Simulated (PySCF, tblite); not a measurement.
# C₅H₁₃BS: geometry, infrared bands and NMR shifts

Aim: predict the infrared bands and NMR shifts of C₅H₁₃BS (`CCB(C)CSC`).

Programs: tblite 0.8.0 and PySCF 2.14.0, with density-fitted response routines of our own. Each step states its level of theory. These are calculated values for one molecule in the gas phase, unless marked as measured. Atoms are numbered from 0 throughout.

### 1 Starting geometry

20 atoms, charge 0, multiplicity 1; geometry from: force field or distance geometry start.

Bonds of the start (Å): C0–C1 1.50, C1–B2 1.60, B2–C3 1.59, B2–C4 1.58, C4–S5 1.81, S5–C6 1.83, C0–H7 1.10, C0–H8 1.12, C0–H9 1.12, C1–H10 1.11, C1–H11 1.11, C3–H12 1.12, C3–H13 1.12, C3–H14 1.11, C4–H15 1.10, C4–H16 1.13, C6–H17 1.11, C6–H18 1.10, C6–H19 1.11.

### 2 Relaxing the molecule with GFN2-xTB

The job: settings as JSON, then the geometry in Å.

```
{"job": {"kind": "relax", "xc": "GFN2-xTB", "basis": "xTB"}, "charge": 0, "multiplicity": 1}
C     -2.786700    -0.589000     0.079200
C     -1.594400    -1.105200    -0.668500
B     -0.532100     0.089700    -0.650900
C     -0.723700     1.350300     0.304400
C      0.916400    -0.109700    -1.256800
S      1.901500    -0.822900     0.086600
C      3.510400     0.039500     0.020100
H     -3.397900    -1.360000     0.562000
H     -2.400000     0.051500     0.908500
H     -3.367700     0.057500    -0.622700
H     -1.154500    -2.015300    -0.211700
H     -1.849100    -1.288900    -1.733100
H     -1.717000     1.830900     0.137700
H      0.121600     2.049500     0.103800
H     -0.652200     1.080500     1.382900
H      0.886500    -0.765700    -2.133100
H      1.349800     0.894300    -1.525600
H      4.289500    -0.721900     0.210400
H      3.587500     0.854000     0.762500
H      3.607000     0.491700    -0.987900
```

Launch:

```
$ OMP_NUM_THREADS=1 python probes_run.py task.json out
```

One launch serves the whole session: the jobs run in the order shown.

The program printed:

```text
step      E/eV     max force
  0    -592.11632    1.648
  1    -592.30671    0.898
  2    -592.41382    0.538
  3    -592.46218    0.520
  4    -592.50905    0.548
  5    -592.54376    0.470
  6    -592.58473    0.514
  7    -592.61692    0.432
  8    -592.64364    0.386
  9    -592.66277    0.331
 10    -592.67896    0.327
 11    -592.69250    0.296
 12    -592.70222    0.220
 13    -592.70950    0.223
 14    -592.71568    0.205
 15    -592.72136    0.228
 16    -592.72703    0.244
 17    -592.73218    0.184
 18    -592.73672    0.183
 19    -592.74140    0.178
 20    -592.74660    0.268
 21    -592.75214    0.263
 22    -592.75743    0.153
 23    -592.76186    0.136
 24    -592.76585    0.144
 25    -592.77007    0.184
 26    -592.77373    0.131
 27    -592.77617    0.111
 28    -592.77782    0.076
 29    -592.77926    0.118
 30    -592.78077    0.110
 31    -592.78215    0.095
 32    -592.78329    0.066
 33    -592.78445    0.072
 34    -592.78601    0.088
 35    -592.78811    0.137
 36    -592.79049    0.133
 37    -592.79260    0.098
 38    -592.79420    0.097
 39    -592.79537    0.080
 40    -592.79623    0.109
 41    -592.79696    0.089
 42    -592.79786    0.090
 43    -592.79963    0.070
 44    -592.80070    0.076
 45    -592.80224    0.078
 46    -592.80362    0.090
 47    -592.80553    0.103
 48    -592.80762    0.098
 49    -592.80942    0.090
 50    -592.81067    0.088
 51    -592.81171    0.083
 52    -592.81279    0.102
 53    -592.81390    0.070
 54    -592.81476    0.049
 55    -592.81500    0.047
 56    -592.81532    0.039
 57    -592.81565    0.033
 58    -592.81595    0.036
 59    -592.81618    0.043
 60    -592.81644    0.049
 61    -592.81681    0.049
 62    -592.81737    0.068
 63    -592.81807    0.075
 64    -592.81884    0.069
 65    -592.81965    0.066
 66    -592.82041    0.069
 67    -592.82136    0.091
 68    -592.82234    0.097
 69    -592.82339    0.070
 70    -592.82427    0.096
 71    -592.82524    0.090
 72    -592.82581    0.075
 73    -592.82604    0.050
 74    -592.82628    0.042
 75    -592.82649    0.045
 76    -592.82690    0.048
 77    -592.82733    0.064
 78    -592.82786    0.060
 79    -592.82843    0.057
 80    -592.82912    0.070
 81    -592.82988    0.061
 82    -592.83052    0.046
 83    -592.83100    0.044
 84    -592.83145    0.051
 85    -592.83201    0.058
 86    -592.83265    0.061
 87    -592.83305    0.055
 88    -592.83351    0.046
 89    -592.83378    0.051
 90    -592.83424    0.041
 91    -592.83470    0.044
 92    -592.83531    0.051
 93    -592.83583    0.055
 94    -592.83641    0.056
 95    -592.83716    0.055
 96    -592.83812    0.056
 97    -592.83907    0.060
 98    -592.83992    0.057
 99    -592.84081    0.068
100    -592.84207    0.079
101    -592.84375    0.087
102    -592.84554    0.094
103    -592.84700    0.083
104    -592.84805    0.082
105    -592.84893    0.072
106    -592.84973    0.055
107    -592.85040    0.058
108    -592.85090    0.051
109    -592.85153    0.069
110    -592.85225    0.064
111    -592.85293    0.061
112    -592.85354    0.048
113    -592.85402    0.041
114    -592.85468    0.046
115    -592.85535    0.051
116    -592.85617    0.064
117    -592.85708    0.058
118    -592.85789    0.058
119    -592.85847    0.051
120    -592.85895    0.060
121    -592.85924    0.083
122    -592.86015    0.078
123    -592.86122    0.075
124    -592.86305    0.085
125    -592.86379    0.070
126    -592.86465    0.074
127    -592.86557    0.070
128    -592.86622    0.087
129    -592.86686    0.049
130    -592.86740    0.059
131    -592.86787    0.055
132    -592.86827    0.056
133    -592.86869    0.056
134    -592.86905    0.062
135    -592.86952    0.048
136    -592.86989    0.082
137    -592.87026    0.045
138    -592.87054    0.039
139    -592.87098    0.045
140    -592.87129    0.046
141    -592.87188    0.046
142    -592.87231    0.045
143    -592.87267    0.038
144    -592.87287    0.056
145    -592.87306    0.056
146    -592.87326    0.030
147    -592.87346    0.026
148    -592.87362    0.034
149    -592.87386    0.045
150    -592.87408    0.035
151    -592.87424    0.025
152    -592.87438    0.026
153    -592.87452    0.026
154    -592.87469    0.034
155    -592.87487    0.039
156    -592.87506    0.039
157    -592.87528    0.046
158    -592.87560    0.068
159    -592.87609    0.069
160    -592.87677    0.058
161    -592.87730    0.047
162    -592.87768    0.090
163    -592.87799    0.059
164    -592.87860    0.035
165    -592.87911    0.038
166    -592.87958    0.039
167    -592.87991    0.037
168    -592.88012    0.028
169    -592.88028    0.026
170    -592.88046    0.026
171    -592.88061    0.025
172    -592.88073    0.026
173    -592.88083    0.033
174    -592.88096    0.031
175    -592.88118    0.036
176    -592.88150    0.045
177    -592.88183    0.033
178    -592.88206    0.031
179    -592.88223    0.030
180    -592.88239    0.034
181    -592.88256    0.038
182    -592.88271    0.026
183    -592.88278    0.019
184    -592.88283    0.015
185    -592.88287    0.016
186    -592.88292    0.015
187    -592.88296    0.013
188    -592.88299    0.009
```

The steps of the relaxation: (not every step is listed)

```csv
step,energy from step 0 (eV),largest force (eV/Å)
0,0.0000,1.6477
1,-0.1904,0.8985
2,-0.2975,0.5382
3,-0.3459,0.5204
4,-0.3927,0.5476
5,-0.4274,0.4698
6,-0.4684,0.5144
7,-0.5006,0.4320
8,-0.5273,0.3860
25,-0.6538,0.1843
42,-0.6815,0.0898
59,-0.6999,0.0429
76,-0.7106,0.0478
93,-0.7195,0.0551
110,-0.7359,0.0644
127,-0.7493,0.0705
144,-0.7566,0.0558
161,-0.7610,0.0466
178,-0.7657,0.0306
183,-0.7665,0.0194
184,-0.7665,0.0146
185,-0.7666,0.0158
186,-0.7666,0.0148
187,-0.7666,0.0128
188,-0.7667,0.0091
```

Distances of close pairs at the start and the end, largest changes first:

```csv
bond,before (Å),after (Å),change (Å)
C4–H16,1.126,1.090,-0.037
C4–S5,1.812,1.847,+0.035
C0–C1,1.499,1.529,+0.030
C0–H8,1.117,1.088,-0.029
C0–H9,1.117,1.088,-0.029
C3–H13,1.115,1.088,-0.027
C3–H12,1.116,1.089,-0.027
C3–H14,1.114,1.091,-0.023
```

The next job starts from the end point, and lists it.

### 3 Vibrational analysis with GFN2-xTB

The job: settings as JSON, then the geometry in Å.

```
{"job": {"kind": "ir", "xc": "GFN2-xTB", "basis": "xTB"}, "charge": 0, "multiplicity": 1}
C     -2.542230    -0.658105     0.390278
C     -1.441228    -0.933470    -0.634664
B     -0.295469     0.147358    -0.774245
C     -0.329402     1.500775     0.031358
C      0.928850    -0.211283    -1.705707
S      2.028662    -1.238646    -0.635592
C      2.836752     0.045793     0.358798
H     -3.267066    -1.469926     0.407111
H     -2.122092    -0.558974     1.388461
H     -3.071824     0.261246     0.149910
H     -0.987741    -1.903337    -0.407359
H     -1.910089    -1.070943    -1.615555
H     -1.294041     1.993536    -0.079199
H      0.440837     2.215006    -0.251972
H     -0.224707     1.310223     1.100389
H      0.692486    -0.871762    -2.538775
H      1.540743     0.609962    -2.077579
H      3.584768    -0.458817     0.961954
H      2.111870     0.536614     1.000056
H      3.315771     0.765429    -0.299792
```

The program printed:

```text
mode    cm-1     km/mol
  1      18.8      6.12
  2      32.9      1.04
  3      83.6      1.42
  4     108.6      6.52
  5     132.3      0.78
  6     157.2      1.45
  7     199.0      1.49
  8     227.4      3.00
  9     231.2      0.32
 10     314.1      0.02
 11     355.3      5.25
 12     413.3      4.17
 13     649.6     20.76
 14     662.6      3.70
 15     693.5      1.50
 16     735.0     12.21
 17     790.8     11.45
 18     824.6    111.10
 19     863.3      3.86
 20     937.0      3.18
 21     941.9      0.54
 22     975.6     19.52
 23    1010.0     29.87
 24    1052.7     14.79
 25    1074.8     39.08
 26    1133.1     98.08
 27    1159.1     28.37
 28    1189.5    118.09
 29    1235.6      4.08
 30    1315.9      6.50
 31    1320.9     24.70
 32    1387.3     31.54
 33    1416.2      0.88
 34    1447.1      1.06
 35    1452.0      3.95
 36    1452.8      5.87
 37    1460.2     14.24
 38    1488.3      2.98
 39    1494.8      3.81
 40    1512.9      2.34
 41    1516.8      2.08
 42    2928.1     33.28
 43    2959.5     28.32
 44    2979.0     24.20
 45    2989.4     21.63
 46    3002.0     16.36
 47    3017.5     28.47
 48    3018.8     44.21
 49    3021.2     10.56
 50    3029.4     42.98
 51    3029.6     51.68
 52    3036.9     38.36
 53    3039.7      3.83
 54    3057.6      5.21
```

Which atoms move in the most intense modes:

```csv
cm⁻¹,km/mol,atoms
825,111.1,"H14 21 %, B2 20 %, H12 14 %, C3 13 %"
1075,39.1,"C1 24 %, C0 19 %, H16 18 %, B2 12 %"
1133,98.1,B2 42 %
1190,118.1,"B2 55 %, H16 12 %"
3019,44.2,"H19 68 %, H7 17 %"
3029,43.0,"H13 53 %, H9 20 %"
3030,51.7,"H9 44 %, H13 24 %, H8 13 %"
3037,38.4,"H8 67 %, H9 19 %"
```

### 4 NMR shieldings: PBE0/pcSseg-1

Same as in step 3 but for these lines:

```diff
@@ -1,2 +1,2 @@
-{"job": {"kind": "ir", "xc": "GFN2-xTB", "basis": "xTB"}, "charge": 0, "multiplicity": 1}
+{"job": {"kind": "nmr", "xc": "PBE0", "basis": "pcSseg-1"}, "charge": 0, "multiplicity": 1}
 C     -2.542230    -0.658105     0.390278
```

Method: GIAO PBE0/pcSseg-1 NMR shielding, non-relativistic, gas phase.

The program printed:

```text
coarse grid: 16200 points
cycle   1  E = -620.8309509868  dE =  3.907e-01  |g| = 4.892e-01  |ddm| = 3.788e+00
cycle   2  E = -620.8233393292  dE =  7.612e-03  |g| = 5.257e-01  |ddm| = 9.417e-01
cycle   3  E = -620.8962681345  dE = -7.293e-02  |g| = 4.404e-02  |ddm| = 5.152e-01
cycle   4  E = -620.8967404239  dE = -4.723e-04  |g| = 2.011e-02  |ddm| = 8.801e-02
cycle   5  E = -620.8968436636  dE = -1.032e-04  |g| = 5.361e-03  |ddm| = 2.995e-02
cycle   6  E = -620.8968502157  dE = -6.552e-06  |g| = 1.508e-03  |ddm| = 6.197e-03
final grid: 148832 points
cycle   7  E = -620.9383980446  dE = -4.313e-05  |g| = 1.041e-02  |ddm| = 3.134e-02
cycle   8  E = -620.9383854296  dE =  1.262e-05  |g| = 1.252e-02  |ddm| = 1.919e-02
cycle   9  E = -620.9384254383  dE = -4.001e-05  |g| = 6.789e-04  |ddm| = 1.152e-02
cycle  10  E = -620.9384255679  dE = -1.297e-07  |g| = 1.789e-04  |ddm| = 1.108e-03
cycle  11  E = -620.9384255750  dE = -7.073e-09  |g| = 5.499e-05  |ddm| = 2.021e-04
cycle  12  E = -620.9384255757  dE = -7.251e-10  |g| = 1.587e-05  |ddm| = 6.903e-05
converged SCF energy = -620.9384255757

GIAO shielding tensors (ppm)
atom      isotropic    diamagn.    paramagn.     s11        s22        s33       span
  0 C      175.074     245.846     -70.772    168.453    171.974    184.796     16.343
  1 C      164.861     251.952     -87.091    148.483    170.671    175.430     26.947
  2 B       24.346     186.869    -162.523    -41.116     -4.443    118.598    159.713
  3 C      174.246     253.497     -79.251    156.489    180.650    185.599     29.110
  4 C      152.675     254.530    -101.854    142.672    151.727    163.627     20.955
  5 S      598.566    1057.040    -458.475    409.539    594.172    791.986    382.446
  6 C      164.658     251.600     -86.942    145.954    162.448    185.571     39.617
  7 H       30.530      27.836       2.694     25.325     28.328     37.936     12.610
  8 H       30.731      30.798      -0.067     26.665     29.587     35.942      9.276
  9 H       30.598      29.859       0.739     26.404     29.180     36.209      9.805
 10 H       29.926      32.151      -2.225     24.681     30.637     34.459      9.778
 11 H       30.740      31.036      -0.296     24.804     31.427     35.990     11.186
 12 H       30.584      31.248      -0.664     25.408     30.013     36.331     10.923
 13 H       31.143      32.201      -1.059     26.730     30.793     35.905      9.175
 14 H       30.958      32.108      -1.149     27.657     29.960     35.258      7.601
 15 H       29.521      32.038      -2.517     25.384     26.850     36.329     10.945
 16 H       29.702      32.542      -2.841     26.036     27.590     35.478      9.442
 17 H       29.927      29.190       0.737     24.807     26.515     38.459     13.651
 18 H       29.610      32.490      -2.880     23.464     29.996     35.372     11.908
 19 H       29.885      30.086      -0.201     25.480     27.083     37.093     11.613
```

It took 37 s on 1 thread of Arm Neoverse V2, shared host; peak memory 0.85 GiB.

Shifts follow as δ = σ(reference) − σ, with reference shieldings (ppm) from runs at the same level and on the same kind of geometry: ¹H TMS 31.72, ¹³C TMS 186.9, ¹¹B BF3·OEt2 100.1, ³³S CS2 504. The references are single molecules in the gas phase. Atoms listed in one row are averaged.

```csv
atoms,environment,σ (ppm),δ (ppm),δ scaled to CDCl3
C4,sp3 CH2 bonded to B and S,152.7,34.2,27.1
C6,methyl carbon bonded to S,164.7,22.3,15.4
C1,sp3 CH2 bonded to B,164.9,22.1,19.6
C3,methyl carbon bonded to B,174.2,12.7,10.5
C0,methyl carbon,175.1,11.9,9.7
"H15, H16",hydrogen on an sp3 CH2 bonded to B and S,29.61,2.11,2.09
"H17, H18, H19",hydrogen on a methyl carbon bonded to S,29.81,1.91,1.91
"H10, H11",hydrogen on an sp3 CH2 bonded to B,30.33,1.38,1.41
"H7, H8, H9",hydrogen on a methyl carbon,30.62,1.10,1.14
"H12, H13, H14",hydrogen on a methyl carbon bonded to B,30.90,0.82,0.88
B2,boron bonded to 3 C,24.3,75.7,–
S5,sulfide sulfur,599,-95,–
```

The scaled column applies a straight-line fit of computed shieldings to shifts measured in CDCl3, with any fitted terms for Cl, Br or S neighbours (root-mean-square error 0.16 ppm for H, 1.9 ppm for C).

The run also stored atomic charges by several schemes (e):

```csv
atoms,Mulliken,IAO,Hirshfeld,ESP fit
C0,-0.26,-0.41,-0.12,-0.47
C1,-0.50,-0.40,-0.14,0.16
B2,0.52,0.31,0.19,0.54
C3,-0.51,-0.57,-0.20,-0.75
C4,-0.51,-0.47,-0.15,-0.65
S5,-0.10,0.10,0.01,-0.11
C6,-0.38,-0.50,-0.12,-0.52
```

Mayer bond orders: C0–C1 1.08, C1–B2 1.00, B2–C3 1.07, B2–C4 0.92, C4–S5 0.97, S5–C6 1.00.

The fields below are evaluated on a grid from the run's orbitals.

Frontier orbitals at PBE0/pcSseg-1, with the share of their density that lies nearest to each atom:

```csv
orbital,energy (eV),lies on
HOMO,-6.30,S5 72 %
LUMO,-0.60,B2 50 %; S5 15 %
```

ELF in a plane through or near 6 of the atoms.

Values, 10 rows by 14 columns:
```
0.00 0.00 0.00 0.00 0.00 0.00 0.00 0.00 0.00 0.00 0.00 0.00 0.00 0.00
0.00 0.00 0.00 0.00 0.00 0.00 0.00 0.00 0.00 0.00 0.00 0.00 0.00 0.00
0.00 0.00 0.00 0.00 0.01 0.00 0.30 0.92 0.05 0.00 0.00 0.00 0.00 0.00
0.00 0.00 0.01 0.08 0.95 0.67 0.33 0.98 0.04 0.34 0.13 0.04 0.00 0.00
0.00 0.00 0.08 0.46 0.96 0.91 0.01 0.09 0.03 0.86 0.62 0.17 0.01 0.00
0.00 0.00 0.10 0.57 0.66 0.47 0.17 0.21 0.39 0.79 0.63 0.98 0.33 0.00
0.00 0.00 0.01 0.24 0.44 0.67 0.76 0.13 0.98 0.61 0.13 0.89 0.07 0.00
0.00 0.00 0.01 0.77 0.95 0.81 0.34 0.03 0.89 0.28 0.01 0.00 0.00 0.00
0.00 0.00 0.00 0.12 0.46 0.20 0.01 0.00 0.00 0.00 0.00 0.00 0.00 0.00
0.00 0.00 0.00 0.00 0.00 0.00 0.00 0.00 0.00 0.00 0.00 0.00 0.00 0.00
```
The map spans 12.2 Å across and 9.6 Å up, centred on the molecule. Atoms in the plane (x, y in Å): C0 (2.6, 0.1), S5 (-1.8, -1.4), C6 (-2.8, 0.2), H7 (3.5, -0.4), H10 (1.3, -1.5), H18 (-2.1, 1.0).

On the surface of density 0.002 e/bohr³ the electrostatic potential runs from -1.01 V near S5 to 0.86 V near B2.

### 5 Results

| quantity | value |
| --- | --- |
| strongest single infrared mode (GFN2-xTB) | 1190 cm⁻¹, 118 km/mol |
| zero-point energy (GFN2-xTB) | 106.6 kcal/mol |
| ¹³C shifts against TMS (PBE0/pcSseg-1) | 34.2, 22.3, 22.1, 12.7, 11.9 ppm |
| ¹H shifts against TMS (PBE0/pcSseg-1, means over atoms taken as alike) | 2.11, 1.91, 1.38, 1.10, 0.82 ppm |
| ¹¹B shifts against BF3·OEt2 (PBE0/pcSseg-1) | 75.7 ppm |
| ³³S shifts against CS2 (PBE0/pcSseg-1) | -95 ppm |
| surface potential, least and greatest | -1.01 V and 0.86 V |

In words: Relaxing lowered the energy by 0.767 eV in 188 steps; the close pair that moved most is C4–H16, from 1.126 to 1.090 Å. No mode is imaginary among the 54: a minimum at this level. The strongest single mode, at 1190 cm⁻¹, moves mainly B2. GFN2-xTB is a fitted tight-binding method: band positions and strengths are rough. Its intensities can rank the bands wrongly. At PBE0/pcSseg-1: The largest span, 382 ppm, is at S5, where the paramagnetic term is -458 ppm. By nearest atom (PBE0/pcSseg-1), the HOMO sits on S5 72 % and the LUMO on B2 50 %; S5 15 %.
